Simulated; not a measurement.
# Rb: from a guess to a relaxed structure, part 2 of 2

Aim: relax a trial structure of Rb and see where it ends.

DFT PBE, scalar-relativistic, plane waves, PAW.

### 4 Final relaxation

The end of the coarse run is made exact in the group found at a tolerance of 0.06 Å and reduced to its primitive cell.

input.yaml

```yaml
crystal:
  lattice:
    - [8.0144026703, 0.0, 0.0]
    - [-4.0072013352, 6.9406763086, 0.0]
    - [0.0, 0.0, 4.4121345209]
  atoms:
    - { symbol: Rb, position: [0.3333333333, 0.6666666667, 0.5] }
    - { symbol: Rb, position: [0.6666666667, 0.3333333333, 0.5] }
basis:
  ecutwfc: 420
kpoints:
  mp_grid: { grid: [12, 12, 12] }
hamiltonian:
  xc: pbe
scf:
  occupations: { method: gaussian, width: 0.1 }
output:
  forces: true
  stress: true
  eigenvalues: true
relax:
  adjacent_minimum: "off"
  f_tol: 0.01
  max_steps: 80
  cell: { stress_tol: 0.05 }
```

On the command line:

```sh
> dft run input.yaml --threads 1 --pin off --max-ram 2560MiB --backend cpu --events-out ev --progress --plain --runs-dir out
```

Standard output:

```text
Warning: RAYON_NUM_THREADS=1 ignored (pool sized by the plan → 1); use --threads N
Engine: dft, x86_64-unknown-linux-gnu
Pseudopotentials: kind: paw
Pseudopotential: Rb, paw, valence charge 9, recommended cutoff 420 eV (normal), Rb.paw
Functional definition: PBE
  parameter kappa = 0.804
  parameter beta = 0.06672455060314922
  exchange = pbe_x(kappa = kappa, mu = beta*pi^2/3)
  correlation = pbe_c(beta = beta)
Crystal: 2 atoms, lattice volume = 245.427 Å³
Basis set: ecut = 420 eV, 4833 PW (Γ), exchange–correlation on 108×108×60 points (8 copies of the dense FFT grid, shifted against one another)
Bands: 13, of which v1, the nominal top of the filled ones, is band 9 counted from 1 (8 counted from 0)
Symmetry: 24 space group operations
Space group: P6/mmm (ITA 191), of the structure as read, at distance tolerance 6.3e-5 Å
k-points: 133 of 1728
Non-local potential: Rb, projectors of the file, l = 0: 3, l = 1: 2, l = 2: 2
PAW form: soft (Blöchl's): semilocal exchange-correlation on the pseudo side does not see the compensation charge
PAW one-centre angular grid: Rb, 110 points (default); XC on 64 Gauss nodes
Initial density: superposition of atomic densities (neutral atoms: chi_scale 0, normalization atom), corrected by the library's trained network
Initial wavefunctions: pseudopotential atomic-orbital guess
Functional: x = pbe(κ = 0.804, μ = 0.2195149727645171), c = pbe(β = 0.06672455060314922)
SCF iter   1: F=—  HF=-6534.304069 eV  |F-HF|=—  |Δ(HF+E_count)|=         —  Δρ=5.05e-4  dr2=3.44e-3  ethr=1.77e-3  ⟨swp⟩=7.4  Hψ=11387  notcnv=0
preconditioner: auto → LDOS  [metal: Δε(μ)=0.028 eV  Ē_g=1.998 eV  σ=0.100 eV  W_gap=0.16  n_scr=26 (ndim 8)  ℏωp=3.4 eV  f_vac=0.119  D(μ)=1.92/eV (n_scr^D=6)  β→1.0]
SCF iter   2: F=—  HF=-6534.304580 eV  |F-HF|=—  |Δ(HF+E_count)|=   5.11e-4  Δρ=2.66e-4  dr2=8.28e-4  ethr=1.91e-5  ⟨swp⟩=2.0  Hψ=3778  notcnv=0  defer=2
SCF iter   3: F=—  HF=-6534.304690 eV  |F-HF|=—  |Δ(HF+E_count)|=   1.10e-4  Δρ=1.48e-4  dr2=2.78e-5  ethr=4.60e-6  ⟨swp⟩=1.7  Hψ=1855  notcnv=0  defer=2
SCF iter   4: F=—  HF=-6534.304745 eV  |F-HF|=—  |Δ(HF+E_count)|=   5.54e-5  Δρ=2.88e-5  dr2=1.61e-6  ethr=1.54e-7  ⟨swp⟩=2.8  Hψ=2941  notcnv=0  defer=2
SCF iter   5: F=—  HF=-6534.304747 eV  |F-HF|=—  |Δ(HF+E_count)|=   2.00e-6  Δρ=9.97e-6  dr2=2.28e-7  ethr=8.94e-9  ⟨swp⟩=2.2  Hψ=2662  notcnv=0  defer=2
SCF iter   6: F=-6534.304747 eV  HF=-6534.304747 eV  |F-HF|=2.67e-8  |Δ(HF+E_count)|=   2.88e-8  Δρ=1.65e-6  dr2=1.70e-8  ethr=5.56e-10  ⟨swp⟩=7.5  Hψ=9266  notcnv=0
SCF 1 converged in 6 iterations: F = -6534.304747 eV  dr2 = 1.70e-8
relax step   1: F+E_penalty+E_count = -6534.30474699 eV  Δ(F+E_penalty+E_count) = +0.000e0 eV  max|allowed force component| = 2.819e-18 eV/Å  Δτ_max = 0.0000 Å  P = +0.125 GPa  Ω = 245.427 Å³  (6 SCF iters, dr2 threshold 1.00e-7 eV, accepted)
Crystal: 2 atoms, lattice volume = 246.854 Å³
Basis set: ecut = 420 eV, 4857 PW (Γ), exchange–correlation on 108×108×60 points (8 copies of the dense FFT grid, shifted against one another)
Initial density: handed on by an earlier stage of this run
Initial wavefunctions: those handed on with the density
iter 1 solved again at ethr=4.27e-7 eV; its pass at ethr=3.10e-3 eV (dr2=7.69e-5 eV) is discarded
SCF iter   1: F=—  HF=-6534.306858 eV  |F-HF|=—  |Δ(HF+E_count)|=         —  Δρ=1.67e-5  dr2=1.73e-6  ethr=4.27e-7  ⟨swp⟩=3.1  Hψ=14435  notcnv=0
preconditioner: auto → LDOS  [metal: Δε(μ)=0.022 eV  Ē_g=1.996 eV  σ=0.100 eV  W_gap=0.13  n_scr=26 (ndim 8)  ℏωp=3.3 eV  f_vac=0.142  D(μ)=1.92/eV (n_scr^D=6)  β→1.0]
SCF iter   2: F=—  HF=-6534.306862 eV  |F-HF|=—  |Δ(HF+E_count)|=   3.64e-6  Δρ=7.15e-6  dr2=2.01e-7  ethr=9.59e-9  ⟨swp⟩=2.0  Hψ=2662  notcnv=0
SCF iter   3: F=-6534.306862 eV  HF=-6534.306862 eV  |F-HF|=8.12e-9  |Δ(HF+E_count)|=   6.81e-8  Δρ=2.53e-6  dr2=3.86e-8  ethr=1.11e-9  ⟨swp⟩=6.3  Hψ=8802  notcnv=0
SCF 2 converged in 3 iterations: F = -6534.306862 eV  dr2 = 3.86e-8
relax step   2: F+E_penalty+E_count = -6534.30686159 eV  Δ(F+E_penalty+E_count) = -2.115e-3 eV  max|allowed force component| = 4.481e-18 eV/Å  Δτ_max = 0.0000 Å  P = +0.111 GPa  Ω = 246.854 Å³  energy of the carried Pulay correction = -7.667e-7 eV  (3 SCF iters, dr2 threshold 2.00e-7 eV, accepted)
Crystal: 2 atoms, lattice volume = 258.634 Å³
Basis set: ecut = 420 eV, 5097 PW (Γ), exchange–correlation on 108×108×60 points (8 copies of the dense FFT grid, shifted against one another)
iter 1 solved again at ethr=1.52e-6 eV; its pass at ethr=3.10e-3 eV (dr2=2.74e-4 eV) is discarded
SCF iter   1: F=—  HF=-6534.315492 eV  |F-HF|=—  |Δ(HF+E_count)|=         —  Δρ=1.31e-4  dr2=1.28e-4  ethr=1.52e-6  ⟨swp⟩=3.2  Hψ=16442  notcnv=0
preconditioner: auto → LDOS  [metal: Δε(μ)=0.009 eV  Ē_g=1.971 eV  σ=0.100 eV  W_gap=0.05  n_scr=26 (ndim 8)  ℏωp=3.3 eV  f_vac=0.144  D(μ)=1.92/eV (n_scr^D=6)  β→1.0]
SCF iter   2: F=—  HF=-6534.315748 eV  |F-HF|=—  |Δ(HF+E_count)|=   2.56e-4  Δρ=6.45e-5  dr2=2.03e-5  ethr=7.09e-7  ⟨swp⟩=2.0  Hψ=2668  notcnv=0
SCF iter   3: F=—  HF=-6534.315753 eV  |F-HF|=—  |Δ(HF+E_count)|=   4.37e-6  Δρ=2.42e-5  dr2=4.20e-6  ethr=1.13e-7  ⟨swp⟩=2.3  Hψ=2936  notcnv=0
SCF iter   4: F=—  HF=-6534.315754 eV  |F-HF|=—  |Δ(HF+E_count)|=   1.08e-6  Δρ=5.81e-6  dr2=3.97e-7  ethr=2.33e-8  ⟨swp⟩=2.7  Hψ=2959  notcnv=0
SCF iter   5: F=-6534.315754 eV  HF=-6534.315754 eV  |F-HF|=5.72e-9  |Δ(HF+E_count)|=   5.93e-8  Δρ=1.00e-6  dr2=1.01e-8  ethr=1.05e-9  ⟨swp⟩=6.7  Hψ=9060  notcnv=0
SCF 3 converged in 5 iterations: F = -6534.315754 eV  dr2 = 1.01e-8
relax step   3: F+E_penalty+E_count = -6534.31575375 eV  Δ(F+E_penalty+E_count) = -8.892e-3 eV  max|allowed force component| = 8.095e-18 eV/Å  Δτ_max = 0.0000 Å  P = +0.013 GPa  Ω = 258.634 Å³  energy of the carried Pulay correction = -6.923e-6 eV  (5 SCF iters, dr2 threshold 1.88e-7 eV, accepted)
Crystal: 2 atoms, lattice volume = 260.344 Å³
Basis set: ecut = 420 eV, 5145 PW (Γ), exchange–correlation on 108×108×60 points (8 copies of the dense FFT grid, shifted against one another)
iter 1 solved again at ethr=6.45e-7 eV; its pass at ethr=3.10e-3 eV (dr2=1.16e-4 eV) is discarded
SCF iter   1: F=—  HF=-6534.315877 eV  |F-HF|=—  |Δ(HF+E_count)|=         —  Δρ=1.77e-5  dr2=2.56e-6  ethr=6.45e-7  ⟨swp⟩=3.0  Hψ=14366  notcnv=0
preconditioner: auto → LDOS  [metal: Δε(μ)=0.006 eV  Ē_g=1.966 eV  σ=0.100 eV  W_gap=0.03  n_scr=26 (ndim 8)  ℏωp=3.3 eV  f_vac=0.143  D(μ)=1.93/eV (n_scr^D=6)  β→1.0]
SCF iter   2: F=—  HF=-6534.315868 eV  |F-HF|=—  |Δ(HF+E_count)|=   8.67e-6  Δρ=7.25e-6  dr2=3.83e-7  ethr=1.42e-8  ⟨swp⟩=2.8  Hψ=2953  notcnv=0
SCF iter   3: F=—  HF=-6534.315926 eV  |F-HF|=—  |Δ(HF+E_count)|=   5.72e-5  Δρ=3.29e-6  dr2=7.07e-8  ethr=2.13e-9  ⟨swp⟩=2.7  Hψ=2932  notcnv=0
SCF iter   4: F=—  HF=-6534.315926 eV  |F-HF|=—  |Δ(HF+E_count)|=   1.04e-8  Δρ=7.89e-7  dr2=5.24e-9  ethr=3.93e-10  ⟨swp⟩=2.7  Hψ=2916  notcnv=0
SCF iter   5: F=—  HF=-6534.315926 eV  |F-HF|=—  |Δ(HF+E_count)|=  5.58e-10  Δρ=1.33e-7  dr2=1.17e-10  ethr=2.91e-11  ⟨swp⟩=2.7  Hψ=2925  notcnv=0
SCF iter   6: F=-6534.315926 eV  HF=-6534.315926 eV  |F-HF|=3.64e-12  |Δ(HF+E_count)|=  8.55e-11  Δρ=3.10e-8  dr2=4.24e-12  ethr=1.00e-12  ⟨swp⟩=6.6  Hψ=7869  notcnv=0
SCF 4 converged in 6 iterations: F = -6534.315926 eV  dr2 = 4.24e-12
relax step   4: F+E_penalty+E_count = -6534.31592573 eV  Δ(F+E_penalty+E_count) = -1.720e-4 eV  max|allowed force component| = 1.503e-17 eV/Å  Δτ_max = 0.0000 Å  P = +0.001 GPa  Ω = 260.344 Å³  energy of the carried Pulay correction = -7.792e-6 eV  (6 SCF iters, accepted)
Basis set: ecut = 420 eV, 5145 PW (Γ), exchange–correlation on 108×108×64 points (8 copies of the dense FFT grid, shifted against one another)
Initial wavefunctions: pseudopotential atomic-orbital guess (no wavefunctions were taken with the density)
iter 1 solved again at ethr=3.71e-7 eV; its pass at ethr=3.10e-3 eV (dr2=6.68e-5 eV) is discarded
SCF iter   1: F=—  HF=-6534.315843 eV  |F-HF|=—  |Δ(HF+E_count)|=         —  Δρ=5.58e-6  dr2=7.06e-9  ethr=3.71e-7  ⟨swp⟩=3.5  Hψ=17137  notcnv=0
eigensolver tolerance schedule: the retry pair's looser diagonalisation over-reported the residual by 9457.99 of it (diagonalisation noise at an unbounded share of the residual, at the tolerance the schedule requests for it); recorded, not acted on — ethr = c·dr2/N_el stays at c = 1.0e-1
preconditioner: auto → LDOS  [metal: Δε(μ)=0.006 eV  Ē_g=1.966 eV  σ=0.100 eV  W_gap=0.03  n_scr=26 (ndim 8)  ℏωp=3.3 eV  f_vac=0.142  D(μ)=1.93/eV (n_scr^D=6)  β→1.0]
SCF iter   2: F=—  HF=-6534.315938 eV  |F-HF|=—  |Δ(HF+E_count)|=   9.53e-5  Δρ=8.60e-7  dr2=8.98e-10  ethr=3.92e-11  ⟨swp⟩=3.6  Hψ=4171  notcnv=0
SCF iter   3: F=-6534.315938 eV  HF=-6534.315938 eV  |F-HF|=2.36e-11  |Δ(HF+E_count)|=  5.37e-11  Δρ=1.20e-7  dr2=1.48e-11  ethr=1.00e-12  ⟨swp⟩=6.7  Hψ=10936  notcnv=0
SCF 5 converged in 3 iterations: F = -6534.315938 eV  dr2 = 1.48e-11
relax step   5: F+E_penalty+E_count = -6534.31593789 eV  Δ(F+E_penalty+E_count) = -1.217e-5 eV  max|allowed force component| = 1.850e-17 eV/Å  Δτ_max = 0.0000 Å  P = +0.001 GPa  Ω = 260.344 Å³  stress off target by 5.39e-3 GPa  SCF on the basis re-selected at this cell (its energy is not comparable with the rows above)  (3 SCF iters)
basis re-selected at this cell: Δ(F+E_penalty+E_count) = -1.217e-5 eV, ΔP = +0.000 GPa vs the last step (what re-selecting the basis moved, of the pressure what is left beyond the Pulay correction that the steps carried, after the strain that the cell walked since its last selection, with what the two solves' SCF thresholds leave and, on support functions, any second-order correction that the steps lacked; it is no measure of the basis error at this ecutwfc). The dense FFT grid was sized anew with the basis: this SCF ran on 54×54×32 points, the steps before it on 54×54×30, so part of this shift can come from that change (see relax.cell in the input reference). This SCF's stress stands 5.39e-3 GPa from its target on what of the cell is left free (relax.cell.stress_tol is 5.00e-2 GPa) and its largest allowed force component is 1.85e-17 eV/Å (relax.f_tol is 1.00e-2 eV/Å): within both
SCF converged after 3 iterations
Free energy (F): -6534.315938 eV
Harris-Foulkes:  -6534.315938 eV  (|F-HF|=2.36e-11)
Internal energy: -6534.306296 eV  (E = F + TS)
E sigma→0 (E₀):  -6534.311117 eV
Entropy (-TS):   -0.009641 eV (-4.821 meV/atom)
Fermi energy:    0.711242 eV
--- Per-component energies (eV) ---
  E_band       = -264.404181
  E_kinetic    = 380.774429
  E_local      = -1654.710976  (includes V_loc(G=0)·N_el)
  E_nonlocal   = 347.369716
  E_hartree    = 502.834520
  E_xc         = -257.923321
  E_vxc        = -269.545310  (∫ρ·V_xc dr)
  E_paw        = -5236.065294  (= ΣΔE_a)
  E_vpaw       = -73.961075  (= ΣTr[D̂ρ^β])
  E_aug_tail   = -0.000002  (compensation charges beyond the density's cutoff)
  E_ewald      = -616.585369
  E_smearing   = -0.009641  (= −TS)
  E_closure    = 0.000000  (closes the sum)
  Σ components = -6534.315938   (vs F -6534.315938, Δ=0.00e0)
--- Forces (eV/Å), atoms counted from 1 ---
  atom   1  Rb     0.00000000     0.00000000    -0.00000000
  atom   2  Rb    -0.00000000     0.00000000     0.00000000
  max |Σ_I F_I| component: 1.16e-18 eV/Å
--- Stress (GPa, compression-positive) ---
       -0.001098      -0.000000      -0.000000
       -0.000000      -0.001098      -0.000000
       -0.000000      -0.000000       0.005395
  P = ⅓ Tr σ = 0.0011 GPa (0.011 kbar)
--- Band table (eV; the first three rows and the last of 133) ---
  k-point 0: bands = ["-28.4762", "-28.4704", "-12.6020", "-12.6020", "-12.5294", "-12.5294", "-12.4956", "-12.4818", "-0.8652", "1.9373", "2.0979", "2.0979", "2.2724"]
  k-point 1: bands = ["-28.4759", "-28.4701", "-12.6011", "-12.6011", "-12.5287", "-12.5287", "-12.5035", "-12.4893", "-0.8036", "2.0308", "2.1122", "2.1122", "2.3092"]
  k-point 2: bands = ["-28.4751", "-28.4693", "-12.5987", "-12.5987", "-12.5267", "-12.5267", "-12.5252", "-12.5097", "-0.6222", "2.1531", "2.1531", "2.3052", "2.4186"]
  k-point 132: bands = ["-28.4690", "-28.4690", "-12.6019", "-12.6019", "-12.5965", "-12.5539", "-12.5539", "-12.5108", "1.7599", "1.7599", "1.7618", "1.9654", "1.9654"]
--- Relaxed structure (4 steps of the walk, 4 accepted, 1 SCFs on fresh bases) ---
  F+E_penalty+E_count = -6534.31593789 eV   max|allowed force component| = 1.850e-17 eV/Å   (the final SCF, on the basis selected at the relaxed cell)
  cell:  # Å, volume = 260.3444 Å³
    - [8.06374633092975, 2.9045587868108548e-11, 2.885165511763604e-29]
    - [-4.031873165490029, 6.9834091722442, 6.9347873729842286e-18]
    - [4.569290657143848e-33, 4.408390969841606e-18, 4.623213103462391]
  atoms:
    - { symbol: Rb, position: [0.33333333333333337, 0.6666666666666665, 0.5] }
    - { symbol: Rb, position: [0.6666666666666667, 0.33333333333333326, 0.5] }
```

It took 47 s on 1 thread of Intel Xeon 6975P-C (Granite Rapids), shared host; peak memory 0.73 GiB.

Step by step:

| step | E - E(step 1) (eV/cell) | largest force component (eV/Å) | pressure (GPa) | volume (Å³) |
| --- | --- | --- | --- | --- |
| 1 | 0.0000 | 0.0000 | 0.12 | 245.43 |
| 2 | -0.0021 | 0.0000 | 0.11 | 246.85 |
| 3 | -0.0110 | 0.0000 | 0.01 | 258.63 |
| 4 | -0.0112 | 0.0000 | 0.00 | 260.34 |
| 5 | -0.0112 | 0.0000 | 0.00 | 260.34 |

Step 1 is the start. Step 5 repeats the geometry before it on a plane-wave basis chosen anew for that cell, so its energy need not be comparable with the rows above.

|  | before | after | change |
| --- | --- | --- | --- |
| a (Å) | 8.014 | 8.064 | +0.6 % |
| b (Å) | 8.014 | 8.064 | +0.6 % |
| c (Å) | 4.412 | 4.623 | +4.8 % |
| volume (Å³/atom) | 122.71 | 130.17 | +6.1 % |
| shortest distance (Å) | 4.412 | 4.623 | +4.8 % |
| space group (0.01 Å) | P6/mmm | P6/mmm | same |

Forces and stress were held to the start's 24 operations: a distortion of lower symmetry was not tested.

### 5 Relaxation repeated from the relaxed cell

Changes to input.yaml since step 4:

```diff
@@ -2,5 +2,5 @@
   lattice:
-    - [8.0144026703, 0.0, 0.0]
-    - [-4.0072013352, 6.9406763086, 0.0]
-    - [0.0, 0.0, 4.4121345209]
+    - [8.0637463309, 0.0, 0.0]
+    - [-4.0318731655, 6.9834091722, 0.0]
+    - [0.0, 0.0, 4.6232131035]
   atoms:
@@ -20,2 +20,6 @@
   eigenvalues: true
+  write_density: true
+  write_potential: true
+  elf: true
+  volumetric_format: npy
 relax:
```

On the command line:

```sh
> dft run input.yaml --threads 1 --pin off --max-ram 2560MiB --backend cpu --events-out ev --progress --plain --runs-dir out
```

Standard output, cut to the lines that bear on the results:

```text
Warning: RAYON_NUM_THREADS=1 ignored (pool sized by the plan → 1); use --threads N
[...]
[... 3 set-up lines as earlier in the session ...]
[...]
Crystal: 2 atoms, lattice volume = 260.344 Å³
Basis set: ecut = 420 eV, 5145 PW (Γ), exchange–correlation on 108×108×64 points (8 copies of the dense FFT grid, shifted against one another)
Bands: 13, of which v1, the nominal top of the filled ones, is band 9 counted from 1 (8 counted from 0)
[... 1 set-up line as earlier in the session ...]
Space group: P6/mmm (ITA 191), of the structure as read, at distance tolerance 6.4e-5 Å
k-points: 133 of 1728
[...]
SCF iter   1: F=—  HF=-6534.315674 eV  |F-HF|=—  |Δ(HF+E_count)|=         —  Δρ=5.01e-4  dr2=3.64e-3  ethr=1.77e-3  ⟨swp⟩=7.5  Hψ=11468  notcnv=0
[...]
  atom   2  Rb    -0.00000000     0.00000000     0.00000000
[...]
--- Stress (GPa, compression-positive) ---
       -0.001098       0.000000       0.000000
        0.000000      -0.001098       0.000000
        0.000000       0.000000       0.005395
  P = ⅓ Tr σ = 0.0011 GPa (0.011 kbar)
--- Band table (eV; the first three rows and the last of 133) ---
  k-point 0: bands = ["-28.4762", "-28.4704", "-12.6020", "-12.6020", "-12.5294", "-12.5294", "-12.4956", "-12.4818", "-0.8652", "1.9373", "2.0979", "2.0979", "2.2724"]
[...]
--- Relaxed structure (1 steps of the walk, 1 accepted, 1 SCFs on fresh bases) ---
  F+E_penalty+E_count = -6534.31593789 eV   max|allowed force component| = 1.156e-18 eV/Å   (the final SCF, on the basis selected at the relaxed cell)
  cell:  # Å, volume = 260.3444 Å³
    - [8.063746330880972, 2.8867732080117427e-11, 0.0]
    - [-4.031873165465486, 6.9834091722020455, 0.0]
    - [0.0, 0.0, 4.6232131035]
  atoms:
    - { symbol: Rb, position: [0.33333333333333337, 0.6666666666666667, 0.5] }
    - { symbol: Rb, position: [0.6666666666666666, 0.3333333333333333, 0.5] }
```

Run time: 23 s. Hardware: 1 thread of Intel Xeon 6975P-C (Granite Rapids), shared host; peak memory 0.74 GiB.

The steps of the relaxation:

| step | energy from step 1 (eV/cell) | largest force component (eV/Å) | pressure (GPa) | volume (Å³) |
| --- | --- | --- | --- | --- |
| 1 | 0.0000 | 0.0000 | 0.00 | 260.34 |
| 2 | 0.0000 | 0.0000 | 0.00 | 260.34 |

Step 1 is the start. Step 2 repeats the geometry before it on a plane-wave basis chosen anew for that cell, so its energy need not be comparable with the rows above.

|  | before | after | change |
| --- | --- | --- | --- |
| a (Å) | 8.064 | 8.064 | 0.0 % |
| b (Å) | 8.064 | 8.064 | 0.0 % |
| c (Å) | 4.623 | 4.623 | 0.0 % |
| volume (Å³/atom) | 130.17 | 130.17 | 0.0 % |
| shortest distance (Å) | 4.623 | 4.623 | 0.0 % |
| space group (0.01 Å) | P6/mmm | P6/mmm | same |

Forces and stress were held to the start's 24 operations: a distortion of lower symmetry was not tested.

Density in a lattice plane of the grid's cell (edges 8.06 and 8.06 Å, at 0.500 of the third edge), which holds Rb.

Ten even steps from ' ' (0.00 e/Å³) to '@' (2.07 e/Å³):
```
                                                
                                                
                                                
                ::----::..                      
            ..==%%@@%%==..                      
          ..++@@%%%%@@==..                      
          --%%%%**@@##::                        
        ..==@@@@@@**::                          
        ..--++++--..                            
          ......                  ......        
                              ..--++++--..      
                            ::**@@@@@@==..      
                          ::##@@**%%%%--        
                        ..==@@%%%%@@++..        
                        ..==%%@@%%==..          
                        ..::----::              
                                                
                                                
                                                
                                                
```
Columns run along the first of these edges and rows up along the second, over one cell in 24 and 20 even steps from the bottom left corner. Atoms in the plane (fractional): Rb at (0.33, 0.67), Rb at (0.67, 0.33).

ELF in the same plane.

Ten even steps from ' ' (0.01) to '@' (0.87):
```
        ..::::....            ....::....        
      ......                      ......        
  ......        ::==++++--..      ......        
......      ::**%%@@@@@@##::      ........    ..
::::..    --##@@@@@@@@@@%%--    ..::::::......::
--..    ::##@@%%::--@@@@**..    ::::::........::
::..  ..**@@@@--  **@@%%--    ..::..          ..
..    ::##@@@@##%%@@@@==    ....              ..
..    ::##@@@@@@@@##--    ..      ..::::..      
..    ..==##%%##==..    ..    ..==##%%##==..    
..      ..::::..      ..    --##@@@@@@@@##::    
....              ....    ==@@@@%%##@@@@##::    
::..          ..::..    --%%@@**  --@@@@**..  ..
--::........::::::    ..**@@@@--::%%@@##::    ..
::::......::::::..    --%%@@@@@@@@@@##--    ..::
....    ........      ::##@@@@@@%%**::      ....
          ......      ..--++++==::        ......
          ......                      ......    
          ....::....            ....::::..      
          ..::--::::..........::::--::..        
```
Columns run along the first of these edges and rows up along the second, over one cell in 24 and 20 even steps from the bottom left corner. Atoms in the plane (fractional): Rb at (0.33, 0.67), Rb at (0.67, 0.33).

Both are smooth fields of the valence electrons: close to the nuclei they are not physical.

### 6 Summary of results

The summary covers parts 1 to 2. Changes of volume or cell count from the first structure of part 1.

```
                              quantity                                                                       value
symmetry at the end (tolerance 0.05 Å)                                                space group P6/mmm (No. 191)
                     conventional cell  a = 8.064 Å, b = 8.064 Å, c = 4.623 Å, α = 90.00°, β = 90.00°, γ = 120.00°
                                volume                                                              130.17 Å³/atom
        energy over the standard state                                                               +0.19 eV/atom
                       gap on the mesh                                                                none (metal)
```

The space group P6/mmm (No. 191) is kept, and the volume per atom grows by 31.9 % from the first guess. It lies above the element's standard state, so it is metastable at best. No finished test with a distortion of lower symmetry is shown, so the end may be a saddle point.
